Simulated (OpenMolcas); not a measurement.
# Sc²⁺ among point charges: CASSCF levels and susceptibility

How does a field of 5 point charges split the states of Sc²⁺, and what χT follows?

The numbers are computed with OpenMolcas 26.06 (state-averaged CASSCF, spin-orbit coupling by RASSI with atomic mean-field integrals), except any that are marked as measured or tabulated.

1 further run of the same task is left out (it didn't finish).

## 1. What is computed

```
Species                           : Sc²⁺ (scandium, Z = 21, 19 electrons)
Basis                             : ANO-RCC-VDZP [5s4p2d1f], 34 functions
Scalar Hamiltonian                : DKH2, point nucleus
Inactive shells                   : 1s 2s 2p 3s 3p
Active space                      : 1 electron in 5 orbitals (3d)
Some configurations of this space : 3d
Orbitals                          : optimised for each spin and parity, averaged over all roots
```

Outer shells as boxes (Hund's rule):

3d
```
3d [↑ ][  ][  ][  ][  ]
```

The ion sits among 5 point charges of -2.5 e arranged as a trigonal bipyramid (D3h), 1.9 Å from the ion, with the axial distance 2.280 Å. The active orbitals were held to one l.

Each step is its own input file, run in one work folder so that later steps find the files of earlier ones. Labels, J, g values, rates, χT and fits are worked out afterwards by a script from the matrices that RASSI stores.

## 2. Basis and integrals

a.inp reads:

```
&GATEWAY
Coord
1

Sc 0.0 0.0 0.0
Basis=ANO-RCC-VDZP
Group=NoSym
NoMove
AngMom=0.0 0.0 0.0
AMFI
XField
5 Angstrom 0
1.900000 0.000000 0.000000 -2.500000
-0.950000 1.645448 0.000000 -2.500000
-0.950000 -1.645448 0.000000 -2.500000
0.000000 0.000000 2.280000 -2.500000
0.000000 0.000000 -2.280000 -2.500000
&SEWARD
```

Command:

```console
$ OMP_NUM_THREADS=1 MOLCAS_MEM=1689 MOLCAS_PROJECT=a pymolcas a.inp > a.log
```

What it wrote:

```text
Basis set label: SC.ANO-RCC...5S4P2D1F.

      Electronic valence basis set:
      ------------------
      Associated Effective Charge  21.000000 au
      Associated Actual Charge     21.000000 au
      Nuclear Model: Point charge

      Shell  nPrim  nBasis  Cartesian Spherical Contaminant
         s      21       5        X
         p      15       4        X
         d      10       2                 X
         f       6       1                 X
                  Relativistic Douglas-Kroll-Hess integrals:
                    - DKH order of Hamiltonian: 2
                    - DKH order of Properties : 0
                  Atomic mean-field integrals
```

## 3. CASSCF: doublets, 5 roots

a.inp reads:

```
&RASSCF
FileOrb=start.orb
Symmetry=1
Spin=2
nActEl=1 0 0
Inactive=9
Ras2=5
CIRoot=5 5 1
SDav=5
CIMx=300
Iter=120 100
PrWF=0.3
OrbListing=Nothing
MaxOrb=0
SupSym
1
10 10 11 12 13 14 23 24 25 26 27
>>> COPY $Project.JobIph JOB001
```

Command:

```console
$ OMP_NUM_THREADS=1 MOLCAS_MEM=1689 MOLCAS_PROJECT=a pymolcas a.inp > a.log
```

start.orb holds the contracted functions of the basis, ordered by shell, or the orbitals of the step before.

What it wrote (excerpt; [...] marks lines left out):

```text
[...]
      Number of active orbitals                  5
[...]
      Spin quantum number                      0.5
[...]
      Active orbitals                            5
[...]
      Number of CSFs                             5
      Number of root(s) required                 5
[...]
      Convergence after  7 iterations
[...]
      Natural orbitals and occupation numbers for root  1
      sym 1:   0.000000   1.000000  -0.000000  -0.000000   0.000000
      Natural orbitals and occupation numbers for root  2
      sym 1:  -0.000000  -0.000000  -0.000000   1.000000   0.000000
      Natural orbitals and occupation numbers for root  3
      sym 1:   0.000000   1.000000   0.000000   0.000000   0.000000
::    RASSCF root number  1 Total energy:   -769.20501221
::    RASSCF root number  2 Total energy:   -769.20501221
::    RASSCF root number  3 Total energy:   -769.13011133
::    RASSCF root number  4 Total energy:   -769.13011130
::    RASSCF root number  5 Total energy:   -769.11076967
```

## 4. State interaction with spin-orbit coupling

a.inp reads:

```
&RASSI
NrOfJobIphs=1 5
1 2 3 4 5
IphNames
JOB001
EJob
SpinOrbit
DIPRint=1.0
SOCoupling=1000.0
Subsets=2
Property=9
'ANGMOM' 1 'ANGMOM' 2 'ANGMOM' 3 'MLTPL  1' 1 'MLTPL  1' 2 'MLTPL  1' 3
'AMFI' 1 'AMFI' 2 'AMFI' 3
SOProperty=3
'ANGMOM' 1 'ANGMOM' 2 'ANGMOM' 3
```

What it wrote (excerpt; [...] marks lines left out):

```text
SPIN-FREE ENERGIES:
  (Shifted by EMIN (a.u.) =       -769.2050122090)
 SF State       Relative EMIN(au)   Rel lowest level(eV)    D:o, cm**(-1)      L_eff
     1             0.0000000000        0.0000000000              0.0000         2.0
     2             0.0000000018        0.0000000488              0.0004         2.0
     3             0.0749008786        2.0381567381          16438.8427         2.0
     4             0.0749009116        2.0381576353          16438.8500         2.0
     5             0.0942425377        2.5644700940          20683.8462         1.9
     Dipole printing threshold changed to   1.00000000E+00
[...]
Eigenvalues of complex Hamiltonian:
   -----------------------------------
  (Shifted by EMIN (a.u.) =       -769.2050122090)
 SO State       Relative EMIN(au)   Rel lowest level(eV)    D:o, cm**(-1)     J-value
     1            -0.0001208541        0.0000000000              0.0000         1.8
     2            -0.0001208541        0.0000000000              0.0000         1.8
     3             0.0001184838        0.0065127172             52.5286         1.8
     4             0.0001184838        0.0065127172             52.5286         1.8
     5             0.0745925938        2.0330564879          16397.7064         1.2
     6             0.0745925938        2.0330564879          16397.7064         1.2
     7             0.0752101879        2.0498620813          16533.2527         1.1
     8             0.0752101879        2.0498620813          16533.2527         1.1
     9             0.0942439183        2.5677962690          20710.6736         2.0
    10             0.0942439183        2.5677962690          20710.6736         2.0
Weights of the five most important spin-orbit-free states for each spin-orbit state.
[...]
```

Time for these steps: 1.5 s (1 thread of Arm Neoverse V1, shared host).

States without spin-orbit coupling:

```
state  degeneracy  E (cm-1)  free-ion L (%)
   2E           2         0         D (100)
   2E           2     16439         D (100)
  2A1           1     20684         D (100)
```

With spin-orbit coupling:

```tsv
E (cm-1)	Degeneracy	Label	2S+1	g
0.0	2	E1/2	2	0.00 0.02 0.02
52.5	2	E3/2	2	0.00 0.00 4.00
16398	2	E3/2	2	0.00 0.00 2.00
16533	2	E1/2	2	0.00 0.00 6.00
20711	2	E1/2	2	2.00 2.02 2.02
```

Labels of spin-orbit levels are those of the rotation subgroup (D3 for D3h). Principal g values are given for doublets only; a zero marks a field direction without first-order Zeeman splitting.

Powder χT (cm³ K/mol): 0.01 at 2 K, 0.03 at 5 K, 0.07 at 10 K, 0.14 at 20 K, 0.30 at 50 K, 0.40 at 100 K, 0.44 at 150 K, 0.46 at 200 K, 0.47 at 250 K, 0.48 at 300 K.

## 5. Outcome

| quantity | value |
| --- | --- |
| method | CASSCF |
| spin-free ground state | 2E, 2-fold in its orbital part |
| first state of the same spin within the active space | 2E at 16400 cm⁻¹ |
| lowest level | 2-fold E1/2, g = 0.00, 0.02, 0.02 |
| next level | 52.5 cm⁻¹ |
| χT at 300 K | 0.48 cm³ K/mol |
| effective moment at 300 K | 1.95 μB |

In words: The spin-free ground state (2E) comes to 100 % from free-ion D terms and keeps the highest spin of the shell. χT at 300 K is 0.48, against 0.38 cm³ K/mol for the spin alone, so orbital moment adds to it. The field of point charges can differ much from that of real complexes. This is an electrostatic model: the charges have no orbitals.
